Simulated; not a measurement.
# C4H10SSi: comparison of dispersion corrections

A script is to give a comparison of dispersion corrections; the system is C4H10SSi.

All numbers are computed with an electronic-structure code, driven from Python. The levels of theory stand in the script.

## 1. Starting point

Bond lengths (14 of 16 bonds, heavy atoms first): Si1–C2 1.872 Å, C2–C3 1.530 Å, C3–C4 1.558 Å, C4–C5 1.545 Å, C3–S6 1.833 Å, C5–S6 1.819 Å, Si1–H7 1.485 Å, Si1–H8 1.485 Å, Si1–H9 1.483 Å, C2–H10 1.097 Å, C2–H11 1.097 Å, C3–H12 1.098 Å, C4–H13 1.099 Å, C4–H14 1.096 Å. Angles (14 of 31 angles, heavy atoms first): Si1–C2–C3 115.7°, C2–C3–C4 115.5°, C2–C3–S6 114.0°, C4–C3–S6 89.0°, C3–C4–C5 93.7°, C4–C5–S6 89.9°, C3–S6–C5 76.6°, Si1–C2–H10 106.5°, Si1–C2–H11 108.8°, C3–C2–H10 108.1°, C3–C2–H11 111.4°, C2–Si1–H7 109.3°, C2–Si1–H8 109.6°, C2–Si1–H9 111.6°.

The script holds or builds the structure itself.

## 2. The code

c4h10ssi.py

```python
# -*- coding: utf-8 -*-
'''Dispersion corrections for C4H10SSi.'''

import dft as az

BASIS_SET = 'def2-SVP'

geometry_ang = [
    ('Si', (2.4202, -0.7054, -0.4315)),
    ('C', (0.8243, -0.2996, 0.4588)),
    ('C', (-0.1392, 0.6206, -0.2934)),
    ('C', (-1.4485, 0.9868, 0.4676)),
    ('C', (-2.2312, -0.2209, -0.0938)),
    ('S', (-1.1517, -0.2362, -1.558)),
    ('H', (3.3055, -1.4809, 0.4745)),
    ('H', (3.1196, 0.552, -0.7998)),
    ('H', (2.1742, -1.5113, -1.6524)),
    ('H', (1.1083, 0.1964, 1.3955)),
    ('H', (0.3352, -1.2359, 0.7532)),
    ('H', (0.3641, 1.5216, -0.6674)),
    ('H', (-1.8696, 1.9549, 0.1609)),
    ('H', (-1.3663, 1.0091, 1.5599)),
    ('H', (-3.2889, -0.0235, -0.2895)),
    ('H', (-2.1559, -1.1276, 0.5157)),
]
c4h10ssi = az.Crystal.molecule()
for symbol, xyz in geometry_ang:
    c4h10ssi = c4h10ssi.atom(symbol, xyz)

job = c4h10ssi.calculation().basis(gaussian=BASIS_SET)
for name in ['blyp', 'pbe']:
    for correction in ('d3bj', 'd4'):
        summary = job.functional(name, dispersion=correction).run().report
        print(f'{name:8s} {correction:5s} total {summary["free_energy_ev"]:.5f} eV, of which dispersion {1000 * summary["dispersion"]["energy"]["ev"]:.2f} meV')
```

## 3. What the engine is handed

The package turns the script's settings into the engine's input (first run):

```yaml
crystal:
  periodic: [false, false, false]
  atoms:
    - { symbol: Si, position_ang: [2.4202, -0.7054, -0.4315] }
    - { symbol: C, position_ang: [0.8243, -0.2996, 0.4588] }
    - { symbol: C, position_ang: [-0.1392, 0.6206, -0.2934] }
    - { symbol: C, position_ang: [-1.4485, 0.9868, 0.4676] }
    - { symbol: C, position_ang: [-2.2312, -0.2209, -0.0938] }
    - { symbol: S, position_ang: [-1.1517, -0.2362, -1.558] }
    - { symbol: H, position_ang: [3.3055, -1.4809, 0.4745] }
    - { symbol: H, position_ang: [3.1196, 0.552, -0.7998] }
    - { symbol: H, position_ang: [2.1742, -1.5113, -1.6524] }
    - { symbol: H, position_ang: [1.1083, 0.1964, 1.3955] }
    - { symbol: H, position_ang: [0.3352, -1.2359, 0.7532] }
    - { symbol: H, position_ang: [0.3641, 1.5216, -0.6674] }
    - { symbol: H, position_ang: [-1.8696, 1.9549, 0.1609] }
    - { symbol: H, position_ang: [-1.3663, 1.0091, 1.5599] }
    - { symbol: H, position_ang: [-3.2889, -0.0235, -0.2895] }
    - { symbol: H, position_ang: [-2.1559, -1.1276, 0.5157] }
basis:
  gaussian:
    orbitals: def2-SVP
hamiltonian:
  xc: blyp
  dispersion: d3bj
```

## 4. Launch

Launch:

```
> python c4h10ssi.py
```

What it wrote:

```text
blyp     d3bj  total -23011.97963 eV, of which dispersion -935.01 meV
blyp     d4    total -23011.98257 eV, of which dispersion -937.94 meV
pbe      d3bj  total -22999.89731 eV, of which dispersion -437.50 meV
pbe      d4    total -22999.88656 eV, of which dispersion -426.76 meV
```

It took 24 s on 1 thread of Arm Neoverse V1, shared host; peak memory 0.25 GiB.

## 5. What changed from run to run

The engine's inputs for the other runs:

Run 2, against run 1:

```diff
@@ -25 +25 @@
-  dispersion: d3bj
+  dispersion: d4
```

Run 3, against run 1:

```diff
@@ -24 +24 @@
-  xc: blyp
+  xc: pbe
```

Run 4, against run 1:

```diff
@@ -24,2 +24,2 @@
-  xc: blyp
-  dispersion: d3bj
+  xc: pbe
+  dispersion: d4
```

## 6. The runs side by side

The 4 runs, in the order started:

```
run  functional  dispersion  energy (eV)  SCF cycles  CPU time (s)
  1        blyp        d3bj  -23011.9796          19             6
  2        blyp          d4  -23011.9826          19           5.8
  3         pbe        d3bj  -22999.8973          19           5.8
  4         pbe          d4  -22999.8866          19           5.8
```

Totals hang on method, basis and potentials, so only like runs compare.

## 7. Outcome

| quantity | value |
| --- | --- |
| dispersion energy | -937.94 to -426.76 meV |
| runs compared | 4 |

What this shows: The dispersion term depends on the functional it is damped for, so it isn't a property of the molecule alone. All 4 runs converged. The geometry is a force-field or estimated start, not a minimum of this method, and the basis set is short of its limit. D4 holds the three-body term, and d3bj doesn't.
